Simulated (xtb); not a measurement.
# GeH2F2 (difluorogermane): GFN1-xTB

Wanted: an optimisation with harmonic vibrations of GeH2F2 (difluorogermane). 

The calculation is run with xtb 6.7.1.

11 further runs of the same task are left out: 11 set aside as unsound or not needed.

## Step 1: The system as given

GeH2F2 has 5 atoms, charge 0, and is taken as a singlet. As SMILES, `[F][GeH2][F]`. The shape is that of a PBE0-D4/def2-TZVP optimisation. The run starts from this shape.

Bond lengths: F1–Ge2 1.724 Å, Ge2–F3 1.724 Å, Ge2–H4 1.527 Å, Ge2–H5 1.527 Å. Angles: F1–Ge2–F3 105.0°, F1–Ge2–H4 107.9°, F1–Ge2–H5 107.9°, F3–Ge2–H4 107.9°, F3–Ge2–H5 107.9°, H4–Ge2–H5 119.3°.

## Step 2: An optimisation with harmonic vibrations at GFN1-xTB

struc.xyz

```xyz
5

F     -0.57260000     0.22850000     1.52580000
Ge     0.10300000    -0.07130000    -0.03220000
F     -0.97450000     0.69420000    -1.13970000
H      0.04730000    -1.57620000    -0.28670000
H      1.44660000     0.65100000    -0.10860000
```

Started as:

```bash
$ xtb struc.xyz --gfn 1 --ohess vtight > xtb.out 2> xtb.err
```

Log:

```text
* xtb version 6.7.1
[...]
          :  # basis functions                  22          :
[...]
          :  # electrons                        20          :
[...]
          :  Hamiltonian                  GFN1-xTB          :
[...]
          :  net charge                          0          :
          :  unpaired electrons                  0          :
[...]
   *** convergence criteria satisfied after 10 iterations ***
[...]
   *** GEOMETRY OPTIMIZATION CONVERGED AFTER 8 ITERATIONS ***
[...]
   *** convergence criteria satisfied after 3 iterations ***
[...]
         ::                     SUMMARY                     ::
         :::::::::::::::::::::::::::::::::::::::::::::::::::::
         :: total energy             -13.070005963984 Eh    ::
         :: gradient norm              0.000017702000 Eh/a0 ::
         :: HOMO-LUMO gap              6.492547539188 eV    ::
         ::.................................................::
         :: SCC energy               -13.096841531904 Eh    ::
         :: -> electrostatic           0.055475743682 Eh    ::
         :: repulsion energy           0.027588976176 Eh    ::
         :: dispersion energy         -0.000753408257 Eh    ::
         :: halogen bond corr.         0.000000000000 Eh    ::
         :: add. restraining           0.000000000000 Eh    ::
         :: total charge               0.000000000000 e     ::
         :::::::::::::::::::::::::::::::::::::::::::::::::::::
[...]
        10        2.0000           -0.4937436             -13.4354 (HOMO)
        11                         -0.2551468              -6.9429 (LUMO)
[...]
     #   Z sym  total        # sym  WBO       # sym  WBO       # sym  WBO
 ---------------------------------------------------------------------------
     1   9 F    1.211 --     2 Ge   1.102
     2  32 Ge   3.973 --     3 F    1.102     1 F    1.102     4 H    0.885
                             5 H    0.885
     3   9 F    1.211 --     2 Ge   1.102
     4   1 H    1.003 --     2 Ge   0.885
     5   1 H    1.003 --     2 Ge   0.885
 ---------------------------------------------------------------------------
[...]
 projected vibrational frequencies (cm⁻¹)
eigval :       -0.00    -0.00    -0.00    -0.00     0.00     0.00
eigval :      204.63   494.46   500.82   507.47   555.73   670.75
eigval :      754.93  2310.72  2333.21
 reduced masses (amu)
   1: 33.87   2: 44.25   3: 22.21   4: 52.55   5: 52.97   6: 25.64   7: 27.23   8: 32.32
   9:  7.91  10: 28.93  11:  1.85  12:  2.51  13:  1.84  14:  2.45  15:  1.39
 IR intensities (km·mol⁻¹)
   1:  2.42   2:  4.32   3:  4.14   4:  2.08   5:  0.18   6:  2.69   7: 19.98   8:173.36
[...]
         ::                  THERMODYNAMIC                  ::
         :::::::::::::::::::::::::::::::::::::::::::::::::::::
         :: total free energy         -13.077826374748 Eh   ::
         ::.................................................::
         :: total energy              -13.070005963984 Eh   ::
         :: zero point energy           0.018983372745 Eh   ::
         :: G(RRHO) w/o ZPVE           -0.026803783508 Eh   ::
         :: G(RRHO) contrib.           -0.007820410763 Eh   ::
         :::::::::::::::::::::::::::::::::::::::::::::::::::::
[...]
          | TOTAL ENERGY              -13.070005963984 Eh   |
          | TOTAL ENTHALPY            -13.045618078728 Eh   |
          | TOTAL FREE ENERGY         -13.077826374748 Eh   |
          | GRADIENT NORM               0.000017702134 Eh/α |
[...]
```

Standard error:

```text
normal termination of xtb
```

Run time: 0.096 s. Hardware: 1 thread of Intel Xeon 6975P-C (Granite Rapids), shared host.

## Step 3: Summary of results

Level: GFN1-xTB.

| quantity | value |
| --- | --- |
| total energy at the end | -13.07001 Eh |
| dipole moment | 3.12 D |
| HOMO energy | -13.44 eV |
| LUMO energy | -6.94 eV |
| HOMO–LUMO gap | 6.49 eV |
| dispersion energy | -1.98 kJ/mol |
| lowest harmonic wavenumber | 205 cm⁻¹ |
| highest harmonic wavenumber | 2333 cm⁻¹ |
| zero-point energy | 49.8 kJ/mol |

At the final geometry: Bond lengths: F1–Ge2 1.717 Å, Ge2–F3 1.717 Å, Ge2–H4 1.467 Å, Ge2–H5 1.467 Å. Angles: F1–Ge2–F3 101.1°, F1–Ge2–H4 108.2°, F1–Ge2–H5 108.2°, F3–Ge2–H4 108.2°, F3–Ge2–H5 108.2°, H4–Ge2–H5 121.1°. All 9 modes are real, so the shape is a minimum at this level.
